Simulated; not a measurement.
# HfMoC2: a listed cell, distorted in several ways

Aim: see how energy, forces, stress and gap of HfMoC2 answer to further strains and shifts, swapped elements, distortions that keep the symmetry, other functionals. Nothing is relaxed unless a step says so.

Computed with an electronic-structure code (DFT PBE, scalar-relativistic, plane waves, PAW, unless a step's input says otherwise).

## (1) Starting point

It takes space group P4/mmm (No. 123, tetragonal). The conventional cell has a = 3.191 Å, b = 3.191 Å, c = 4.485 Å, α = 90.00°, β = 90.00°, γ = 90.00°. Hf (site symmetry 4/mmm) has 6 C at 2.24 to 2.26 Å as nearest neighbours. Around Mo (site symmetry 4/mmm) lie 6 C at 2.24 to 2.26 Å. C (site symmetry 4/mmm) has 2 Hf at 2.24 Å and 4 Mo at 2.26 Å as nearest neighbours. C (site symmetry 4/mmm) has 2 Mo at 2.24 Å and 4 Hf at 2.26 Å as nearest neighbours.

Structure file:

```xyz
4
Lattice="3.1914 0.0000 0.0000 0.0000 3.1914 0.0000 0.0000 0.0000 4.4852" Properties=species:S:1:pos:R:3 pbc="T T T"
Hf    0.0000    0.0000    0.0000
Mo    1.5957    1.5957    2.2426
C     3.1914    3.1914    2.2426
C     1.5957    1.5957    0.0000
```

The structure comes from the Materials Project (structure only).

## (2) A distortion of lower symmetry

Against the listed cell: strain xx, yy, zz, yz, xz, xy = -1.5, -1.5, +4.5, +2.0, -2.0, -0.1 %; atoms moved by 0.10 Å root mean square, at most 0.16 Å.

input.yaml

```yaml
crystal:
  lattice:
    - [3.1424027427, -0.0017871969, -0.0624880623]
    - [-0.0017871969, 3.1424027427, 0.0624880623]
    - [-0.0878195111, 0.0878195111, 4.685381721]
  atoms:
    - { symbol: Hf, position: [-0.0032148997, -0.0032148997, 0.0] }
    - { symbol: Mo, position: [0.5238574149, 0.5238574149, 0.5] }
    - { symbol: C, position: [-0.0345190743, -0.0345190743, 0.5] }
    - { symbol: C, position: [0.5138765592, 0.5138765592, 0.0] }
basis:
  ecutwfc: 420
kpoints:
  mp_grid: { grid: [12, 12, 8] }
hamiltonian:
  xc: pbe
scf:
  occupations: { method: gaussian, width: 0.1 }
output:
  forces: true
  stress: true
  eigenvalues: true
  populations: true
```

Started as:

```bash
> dft run input.yaml --threads 1 --pin off --max-ram 1331MiB --backend cpu --events-out ev --progress --plain --runs-dir out
```

Standard output, cut to the lines that bear on the results:

```text
Warning: RAYON_NUM_THREADS=1 ignored (pool sized by the plan → 1); use --threads N
[...]
Pseudopotentials: kind: paw
Pseudopotential: Hf, paw, valence charge 26, recommended cutoff 420 eV (normal), Hf.paw
Pseudopotential: Mo, paw, valence charge 14, recommended cutoff 420 eV (normal), Mo.paw
Pseudopotential: C, paw, valence charge 4, recommended cutoff 420 eV (normal), C.paw
Functional definition: PBE
[...]
Crystal: 4 atoms, lattice volume = 46.232 Å³
Basis set: ecut = 420 eV, 919 PW (Γ), exchange–correlation on 48×48×64 points (8 copies of the dense FFT grid, shifted against one another)
Bands: 29, of which v1, the nominal top of the filled ones, is band 24 counted from 1 (23 counted from 0)
Symmetry: 2 space group operations
Space group: C2 (ITA 5), of the structure as read, at distance tolerance 3.6e-5 Å
k-points: 320 of 1152 (time reversal used)
[...]
SCF iter   1: F=—  HF=-21180.253815 eV  |F-HF|=—  |Δ(HF+E_count)|=         —  Δρ=5.57e-3  dr2=2.25e-2  ethr=1.77e-3  ⟨swp⟩=5.1  Hψ=35331  notcnv=0
[...]
SCF iter   7: F=-21180.250906 eV  HF=-21180.250906 eV  |F-HF|=3.26e-9  |Δ(HF+E_count)|=   5.46e-9  Δρ=6.36e-6  dr2=1.19e-8  ethr=2.08e-10  ⟨swp⟩=5.7  Hψ=34668  notcnv=0
[...]
SCF converged after 7 iterations
Free energy (F): -21180.250906 eV
[...]
E sigma→0 (E₀):  -21180.244901 eV
Entropy (-TS):   -0.012011 eV (-3.003 meV/atom)
Fermi energy:    20.261640 eV
[...]
--- Forces (eV/Å), atoms counted from 1 ---
  atom   1  Hf     0.56742581     0.56742581    -0.00000000
  atom   2  Mo    -1.07456816    -1.07456816     0.00000000
  atom   3  C      1.17765599     1.17765599    -0.00000000
  atom   4  C     -0.67046871    -0.67046871     0.00000000
[...]
--- Stress (GPa, compression-positive) ---
       12.571123       6.203226       5.250953
        6.203226      12.571123      -5.250953
        5.250953      -5.250953     -17.245517
  P = ⅓ Tr σ = 2.6322 GPa (26.322 kbar)
--- Band table (eV; the first three rows and the last of 320) ---
[...]
--- Löwdin populations: 4 sites ---
  site symbol       q [e]
     0     Hf     25.3244
     1     Mo     13.2777
     2      C      4.6181
     3      C      4.6899
  spilling = 0.001874 (of n_electrons = 48.000000)
```

Wall time 43 s (1 thread of an Arm CPU, shared host); peak memory 0.57 GiB.

By site:

```
atom  Löwdin electrons
 Hf1             25.32
 Mo2             13.28
  C3              4.62
  C4              4.69
```

## (3) One element swapped, cell strained: Hf → Ti, first probe

What differs from the listed cell: Ti takes all sites of Hf, and lengths are scaled by 0.981 as a first guess of the size; strain xx, yy, zz, yz, xz, xy = +2.2, +2.2, +2.2, +0.0, +0.0, +0.0 %.

input.yaml

```yaml
crystal:
  lattice:
    - [3.1992591709, 0.0, 0.0]
    - [0.0, 3.1992591709, 0.0]
    - [0.0, 0.0, 4.4961768027]
  atoms:
    - { symbol: Ti, position: [0.0, 0.0, 0.0] }
    - { symbol: Mo, position: [0.5, 0.5, 0.5] }
    - { symbol: C, position: [0.0, 0.0, 0.5] }
    - { symbol: C, position: [0.5, 0.5, 0.0] }
basis:
  ecutwfc: 420
kpoints:
  mp_grid: { grid: [6, 6, 4] }
hamiltonian:
  xc: pbe
scf:
  occupations: { method: gaussian, width: 0.1 }
output:
  forces: true
  stress: true
  eigenvalues: true
```

Started as:

```bash
> dft run input.yaml --threads 1 --pin off --max-ram 1331MiB --backend cpu --events-out ev --progress --plain --runs-dir out
```

Standard output, cut to the lines that bear on the results:

```text
Warning: RAYON_NUM_THREADS=1 ignored (pool sized by the plan → 1); use --threads N
[...]
[... 1 set-up line as earlier in the session ...]
Pseudopotential: Ti, paw, valence charge 12, recommended cutoff 420 eV (normal), Ti.paw
[... 3 set-up lines as earlier in the session ...]
[...]
Crystal: 4 atoms, lattice volume = 46.020 Å³
Basis set: ecut = 420 eV, 903 PW (Γ), exchange–correlation on 48×48×64 points (8 copies of the dense FFT grid, shifted against one another)
Bands: 21, of which v1, the nominal top of the filled ones, is band 17 counted from 1 (16 counted from 0)
Symmetry: 16 space group operations
Space group: P4/mmm (ITA 123), of the structure as read, at distance tolerance 3.6e-5 Å
k-points: 30 of 144
[...]
SCF iter   1: F=—  HF=-7958.688716 eV  |F-HF|=—  |Δ(HF+E_count)|=         —  Δρ=1.14e-2  dr2=1.47e-1  ethr=1.77e-3  ⟨swp⟩=4.9  Hψ=2498  notcnv=0
[...]
SCF iter   7: F=-7958.671666 eV  HF=-7958.671666 eV  |F-HF|=8.73e-9  |Δ(HF+E_count)|=   1.41e-8  Δρ=3.88e-6  dr2=1.02e-8  ethr=1.06e-10  ⟨swp⟩=1.6  Hψ=1946  notcnv=0
[...]
SCF converged after 7 iterations
Free energy (F): -7958.671666 eV
[...]
E sigma→0 (E₀):  -7958.663475 eV
Entropy (-TS):   -0.016383 eV (-4.096 meV/atom)
Fermi energy:    15.575147 eV
[...]
--- Forces (eV/Å), atoms counted from 1 ---
  atom   1  Ti    -0.00000000     0.00000000     0.00000000
  atom   2  Mo     0.00000000     0.00000000     0.00000000
  atom   3  C     -0.00000000    -0.00000000     0.00000000
  atom   4  C      0.00000000     0.00000000     0.00000000
[...]
--- Stress (GPa, compression-positive) ---
      -28.729778       0.000000       0.000000
        0.000000     -28.729778       0.000000
        0.000000       0.000000     -24.299995
  P = ⅓ Tr σ = -27.2532 GPa (-272.532 kbar)
--- Band table (eV; the first three rows and the last of 30) ---
[... band rows left out ...]
[...]
```

It took 1.8 s on 1 thread of an Arm CPU, shared host; peak memory 0.33 GiB.

## (4) Substitution of an element, cell strained: Hf → Ti

Changes to input.yaml since step 3:

```diff
@@ -13,3 +13,3 @@
 kpoints:
-  mp_grid: { grid: [6, 6, 4] }
+  mp_grid: { grid: [14, 14, 10] }
 hamiltonian:
@@ -22 +22,2 @@
   eigenvalues: true
+  populations: true
```

Started as:

```bash
> dft run input.yaml --threads 1 --pin off --max-ram 1331MiB --backend cpu --events-out ev --progress --plain --runs-dir out
```

Standard output, cut to the lines that bear on the results:

```text
Warning: RAYON_NUM_THREADS=1 ignored (pool sized by the plan → 1); use --threads N
[...]
[... 5 set-up lines as earlier in the session ...]
[...]
Crystal: 4 atoms, lattice volume = 46.020 Å³
Basis set: ecut = 420 eV, 903 PW (Γ), exchange–correlation on 48×48×64 points (8 copies of the dense FFT grid, shifted against one another)
Bands: 21, of which v1, the nominal top of the filled ones, is band 17 counted from 1 (16 counted from 0)
[... 2 set-up lines as earlier in the session ...]
k-points: 216 of 1960
[...]
SCF converged after 7 iterations
Free energy (F): -7958.729502 eV
[...]
E sigma→0 (E₀):  -7958.724541 eV
Entropy (-TS):   -0.009922 eV (-2.480 meV/atom)
Fermi energy:    15.552540 eV
[...]
--- Forces (eV/Å), atoms counted from 1 ---
  atom   1  Ti    -0.00000000    -0.00000000     0.00000000
  atom   2  Mo     0.00000000    -0.00000000     0.00000000
  atom   3  C     -0.00000000    -0.00000000     0.00000000
  atom   4  C      0.00000000     0.00000000     0.00000000
[...]
--- Stress (GPa, compression-positive) ---
      -27.415571       0.000000       0.000000
        0.000000     -27.415571       0.000000
        0.000000       0.000000     -27.769374
  P = ⅓ Tr σ = -27.5335 GPa (-275.335 kbar)
--- Band table (eV; the first three rows and the last of 216) ---
[... band rows left out ...]
[...]
--- Löwdin populations: 4 sites ---
  site symbol       q [e]
     0     Ti     11.1124
     1     Mo     13.2657
     2      C      4.7162
     3      C      4.7969
  spilling = 0.003198 (of n_electrons = 34.000000)
```

It took 13 s on 1 thread of an Arm CPU, shared host; peak memory 0.44 GiB.

Per atom:

```
atom  Löwdin electrons
 Ti1             11.11
 Mo2             13.27
  C3              4.72
  C4              4.80
```

## (5) A change within a subgroup

Against the listed cell: strain xx, yy, zz, yz, xz, xy = -2.9, -2.2, +2.5, +0.0, +0.0, -4.0 %; atoms moved by 0.15 Å root mean square, at most 0.20 Å.

input.yaml

```yaml
crystal:
  lattice:
    - [3.0991589611, -0.12765692, 0.0]
    - [-0.12765692, 3.1217861501, 0.0]
    - [0.0, 0.0, 4.5967548803]
  atoms:
    - { symbol: Hf, position: [0.0301433456, 0.0037469885, 0.0] }
    - { symbol: Mo, position: [0.4368160453, 0.4914583638, 0.5] }
    - { symbol: C, position: [0.0131335525, -0.0380270448, 0.5] }
    - { symbol: C, position: [0.5199070566, 0.5428216925, 0.0] }
basis:
  ecutwfc: 420
kpoints:
  mp_grid: { grid: [12, 12, 8] }
hamiltonian:
  xc: pbe
scf:
  occupations: { method: gaussian, width: 0.1 }
output:
  forces: true
  stress: true
  eigenvalues: true
```

Started as:

```bash
> dft run input.yaml --threads 1 --pin off --max-ram 1331MiB --backend cpu --events-out ev --progress --plain --runs-dir out
```

Standard output, cut to the lines that bear on the results:

```text
Warning: RAYON_NUM_THREADS=1 ignored (pool sized by the plan → 1); use --threads N
[...]
[... 5 set-up lines as earlier in the session ...]
[...]
Crystal: 4 atoms, lattice volume = 44.398 Å³
Basis set: ecut = 420 eV, 853 PW (Γ), exchange–correlation on 48×48×64 points (8 copies of the dense FFT grid, shifted against one another)
Bands: 29, of which v1, the nominal top of the filled ones, is band 24 counted from 1 (23 counted from 0)
[... 1 set-up line as earlier in the session ...]
Space group: Pm (ITA 6), of the structure as read, at distance tolerance 3.5e-5 Å
k-points: 370 of 1152 (time reversal used)
[...]
SCF iter   1: F=—  HF=-21179.848870 eV  |F-HF|=—  |Δ(HF+E_count)|=         —  Δρ=5.78e-3  dr2=2.01e-2  ethr=1.77e-3  ⟨swp⟩=5.2  Hψ=41897  notcnv=0
[...]
SCF iter   7: F=-21179.846074 eV  HF=-21179.846074 eV  |F-HF|=6.01e-9  |Δ(HF+E_count)|=   5.33e-8  Δρ=4.68e-6  dr2=7.62e-9  ethr=2.08e-10  ⟨swp⟩=6.2  Hψ=41105  notcnv=0
[...]
SCF converged after 7 iterations
Free energy (F): -21179.846074 eV
[...]
E sigma→0 (E₀):  -21179.841325 eV
Entropy (-TS):   -0.009499 eV (-2.375 meV/atom)
Fermi energy:    21.152844 eV
[...]
--- Forces (eV/Å), atoms counted from 1 ---
  atom   1  Hf    -0.24225840     0.72610492    -0.00000000
  atom   2  Mo     2.05173929     1.29513661     0.00000000
  atom   3  C     -0.54487097     0.07152530    -0.00000000
  atom   4  C     -1.26465472    -2.09276392    -0.00000000
[...]
--- Stress (GPa, compression-positive) ---
       27.785026      18.338836       0.000000
       18.338836      27.753031       0.000000
        0.000000       0.000000      -2.676688
  P = ⅓ Tr σ = 17.6205 GPa (176.205 kbar)
--- Band table (eV; the first three rows and the last of 370) ---
[...]
```

Wall time 39 s (1 thread of an Arm CPU, shared host); peak memory 0.62 GiB.

Sizes of the forces (eV/Å): Hf1 0.77, Mo2 2.43, C3 0.55, C4 2.45.

## (6) A change within the space group

Against the listed cell: strain xx, yy, zz, yz, xz, xy = -4.8, -4.8, -1.8, +0.0, +0.0, +0.0 %.

input.yaml

```yaml
crystal:
  lattice:
    - [3.0368304699, 0.0, 0.0]
    - [0.0, 3.0368304699, 0.0]
    - [0.0, 0.0, 4.4024575758]
  atoms:
    - { symbol: Hf, position: [0.0, 0.0, 0.0] }
    - { symbol: Mo, position: [0.5, 0.5, 0.5] }
    - { symbol: C, position: [0.0, 0.0, 0.5] }
    - { symbol: C, position: [0.5, 0.5, 0.0] }
basis:
  ecutwfc: 420
kpoints:
  mp_grid: { grid: [14, 14, 10] }
hamiltonian:
  xc: pbe
scf:
  occupations: { method: gaussian, width: 0.1 }
output:
  forces: true
  stress: true
  eigenvalues: true
  populations: true
```

Started as:

```bash
> dft run input.yaml --threads 1 --pin off --max-ram 1331MiB --backend cpu --events-out ev --progress --plain --runs-dir out
```

Standard output, cut to the lines that bear on the results:

```text
Warning: RAYON_NUM_THREADS=1 ignored (pool sized by the plan → 1); use --threads N
[...]
[... 5 set-up lines as earlier in the session ...]
[...]
Crystal: 4 atoms, lattice volume = 40.601 Å³
Basis set: ecut = 420 eV, 799 PW (Γ), exchange–correlation on 48×48×60 points (8 copies of the dense FFT grid, shifted against one another)
Bands: 29, of which v1, the nominal top of the filled ones, is band 24 counted from 1 (23 counted from 0)
[... 1 set-up line as earlier in the session ...]
Space group: P4/mmm (ITA 123), of the structure as read, at distance tolerance 3.4e-5 Å
k-points: 216 of 1960
[...]
SCF converged after 7 iterations
Free energy (F): -21180.057766 eV
[...]
E sigma→0 (E₀):  -21180.054349 eV
Entropy (-TS):   -0.006833 eV (-1.708 meV/atom)
Fermi energy:    23.351208 eV
[...]
--- Forces (eV/Å), atoms counted from 1 ---
  atom   1  Hf    -0.00000000     0.00000000     0.00000000
  atom   2  Mo     0.00000000     0.00000000     0.00000000
  atom   3  C     -0.00000000     0.00000000     0.00000000
  atom   4  C      0.00000000     0.00000000     0.00000000
[...]
--- Stress (GPa, compression-positive) ---
       48.145605       0.000000       0.000000
        0.000000      48.145605       0.000000
        0.000000       0.000000      25.228029
  P = ⅓ Tr σ = 40.5064 GPa (405.064 kbar)
--- Band table (eV; the first three rows and the last of 216) ---
[...]
--- Löwdin populations: 4 sites ---
  site symbol       q [e]
     0     Hf     25.4392
     1     Mo     13.2593
     2      C      4.6030
     3      C      4.6155
  spilling = 0.001727 (of n_electrons = 48.000000)
```

It took 16 s on 1 thread of an Arm CPU, shared host; peak memory 0.46 GiB.

By site:

```
atom  Löwdin electrons
 Hf1             25.44
 Mo2             13.26
  C3              4.60
  C4              4.62
```

## (7) A change within a subgroup

The change: strain xx, yy, zz, yz, xz, xy = -2.9, +0.3, -7.3, +0.1, +0.0, +0.0 %; atoms moved by 0.06 Å root mean square, at most 0.08 Å.

input.yaml

```yaml
crystal:
  lattice:
    - [3.1004355303, 0.0, 0.0]
    - [0.0, 3.2010291832, 0.0045318207]
    - [0.0, 0.0063689329, 4.158868319]
  atoms:
    - { symbol: Hf, position: [0.0, 0.0062576847, -0.0183316929] }
    - { symbol: Mo, position: [0.5, 0.5006504798, 0.5108010786] }
    - { symbol: C, position: [0.0, 0.0081887026, 0.509482329] }
    - { symbol: C, position: [0.5, 0.4849031329, -0.0019517146] }
basis:
  ecutwfc: 420
kpoints:
  mp_grid: { grid: [12, 12, 10] }
hamiltonian:
  xc: pbe
scf:
  occupations: { method: gaussian, width: 0.1 }
output:
  forces: true
  stress: true
  eigenvalues: true
  populations: true
```

Started as:

```bash
> dft run input.yaml --threads 1 --pin off --max-ram 1331MiB --backend cpu --events-out ev --progress --plain --runs-dir out
```

Standard output, cut to the lines that bear on the results:

```text
Warning: RAYON_NUM_THREADS=1 ignored (pool sized by the plan → 1); use --threads N
[...]
[... 5 set-up lines as earlier in the session ...]
[...]
Crystal: 4 atoms, lattice volume = 41.275 Å³
Basis set: ecut = 420 eV, 825 PW (Γ), exchange–correlation on 48×48×60 points (8 copies of the dense FFT grid, shifted against one another)
Bands: 29, of which v1, the nominal top of the filled ones, is band 24 counted from 1 (23 counted from 0)
[... 2 set-up lines as earlier in the session ...]
k-points: 434 of 1440 (time reversal used)
[...]
SCF converged after 7 iterations
Free energy (F): -21179.693954 eV
[...]
E sigma→0 (E₀):  -21179.689757 eV
Entropy (-TS):   -0.008394 eV (-2.099 meV/atom)
Fermi energy:    23.068732 eV
[...]
--- Forces (eV/Å), atoms counted from 1 ---
  atom   1  Hf     0.00000000    -0.88019141     4.28568048
  atom   2  Mo     0.00000000    -0.00620534    -1.81253372
  atom   3  C      0.00000000    -0.17973231    -2.99608061
  atom   4  C      0.00000000     1.06611649     0.52277335
[...]
--- Stress (GPa, compression-positive) ---
       26.142425       0.000000       0.000000
        0.000000      17.141854      -0.783352
        0.000000      -0.783352      73.928973
  P = ⅓ Tr σ = 39.0711 GPa (390.711 kbar)
--- Band table (eV; the first three rows and the last of 434) ---
[...]
--- Löwdin populations: 4 sites ---
  site symbol       q [e]
     0     Hf     25.4395
     1     Mo     13.2611
     2      C      4.5886
     3      C      4.6260
  spilling = 0.001766 (of n_electrons = 48.000000)
```

Wall time 59 s (1 thread of an Arm CPU, shared host); peak memory 0.7 GiB.

Site by site:

```
atom  Löwdin electrons
 Hf1             25.44
 Mo2             13.26
  C3              4.59
  C4              4.63
```

## (8) Another functional, on a distorted cell: PBEsol

Against the listed cell: strain xx, yy, zz, yz, xz, xy = +3.1, +3.1, +1.6, +0.0, +0.0, +0.0 %.

input.yaml

```yaml
crystal:
  lattice:
    - [3.2888890584, 0.0, 0.0]
    - [0.0, 3.2888890584, 0.0]
    - [0.0, 0.0, 4.5548634486]
  atoms:
    - { symbol: Hf, position: [0.0, 0.0, 0.0] }
    - { symbol: Mo, position: [0.5, 0.5, 0.5] }
    - { symbol: C, position: [0.0, 0.0, 0.5] }
    - { symbol: C, position: [0.5, 0.5, 0.0] }
basis:
  ecutwfc: 420
kpoints:
  mp_grid: { grid: [14, 14, 10] }
hamiltonian:
  xc: pbesol
scf:
  occupations: { method: gaussian, width: 0.1 }
output:
  forces: true
  stress: true
  eigenvalues: true
```

Started as:

```bash
> dft run input.yaml --threads 1 --pin off --max-ram 1331MiB --backend cpu --events-out ev --progress --plain --runs-dir out
```

Standard output, cut to the lines that bear on the results:

```text
Warning: RAYON_NUM_THREADS=1 ignored (pool sized by the plan → 1); use --threads N
[...]
[... 4 set-up lines as earlier in the session ...]
Functional definition: PBEsol
[...]
Crystal: 4 atoms, lattice volume = 49.269 Å³
Basis set: ecut = 420 eV, 983 PW (Γ), exchange–correlation on 48×48×64 points (8 copies of the dense FFT grid, shifted against one another)
Bands: 29, of which v1, the nominal top of the filled ones, is band 24 counted from 1 (23 counted from 0)
[... 1 set-up line as earlier in the session ...]
Space group: P4/mmm (ITA 123), of the structure as read, at distance tolerance 3.7e-5 Å
k-points: 216 of 1960
[...]
SCF iter   1: F=—  HF=-20990.186470 eV  |F-HF|=—  |Δ(HF+E_count)|=         —  Δρ=1.02e-2  dr2=9.30e-2  ethr=1.77e-3  ⟨swp⟩=5.1  Hψ=23016  notcnv=0
[...]
SCF iter   7: F=-20990.167993 eV  HF=-20990.167993 eV  |F-HF|=8.87e-8  |Δ(HF+E_count)|=   4.43e-7  Δρ=1.27e-5  dr2=7.82e-8  ethr=2.08e-10  ⟨swp⟩=3.1  Hψ=26523  notcnv=0
[...]
SCF converged after 7 iterations
Free energy (F): -20990.167993 eV
[...]
E sigma→0 (E₀):  -20990.161896 eV
Entropy (-TS):   -0.012193 eV (-3.048 meV/atom)
Fermi energy:    18.732034 eV
[...]
--- Forces (eV/Å), atoms counted from 1 ---
  atom   1  Hf    -0.00000000     0.00000000     0.00000000
  atom   2  Mo     0.00000000     0.00000000     0.00000000
  atom   3  C     -0.00000000     0.00000000     0.00000000
  atom   4  C      0.00000000     0.00000000     0.00000000
[...]
--- Stress (GPa, compression-positive) ---
      -26.763438       0.000000       0.000000
        0.000000     -26.763438       0.000000
        0.000000       0.000000     -22.533210
  P = ⅓ Tr σ = -25.3534 GPa (-253.534 kbar)
--- Band table (eV; the first three rows and the last of 216) ---
[...]
```

It took 16 s on 1 thread of an Arm CPU, shared host; peak memory 0.51 GiB.

## (9) All points side by side

| step | case | energy (meV/atom) | pressure (GPa) | largest force (eV/Å) | gap on the mesh (eV) |
| --- | --- | --- | --- | --- | --- |
| 2 | a distortion of lower symmetry | +0.0 | 2.6 | 1.67 | 0.00 |
| 4 | substitution of an element, cell strained: Hf → Ti | n/a | -27.5 | 0.00 | 0.00 |
| 5 | a change within a subgroup | +100.9 | 17.6 | 2.45 | 0.00 |
| 6 | a change within the space group | +47.6* | 40.5 | 0.00 | 0.00 |
| 7 | a change within a subgroup | +138.8* | 39.1 | 4.38 | 0.00 |
| 8 | another functional, on a distorted cell: PBEsol | n/a | -25.4 | 0.00 | 0.00 |

Energies are counted from step 2, with the smearing taken to zero; a star marks another k mesh, which can shift energies by itself, so starred rows don't rank against the others. Other atoms or functionals have another zero of energy (n/a). A gap of 0.00 means none on the mesh at this level.

In words: Among the distorted cells of the listed formula and level the largest force, 4.38 eV/Å, acts on Hf1 in step 7. The pressure is 40.5 GPa in the smallest cell and 2.6 GPa in the largest; between them shape and moved atoms count too. The distorted cells of the listed formula and level show no gap on the mesh. The runs treat Hf without spin-orbit coupling.
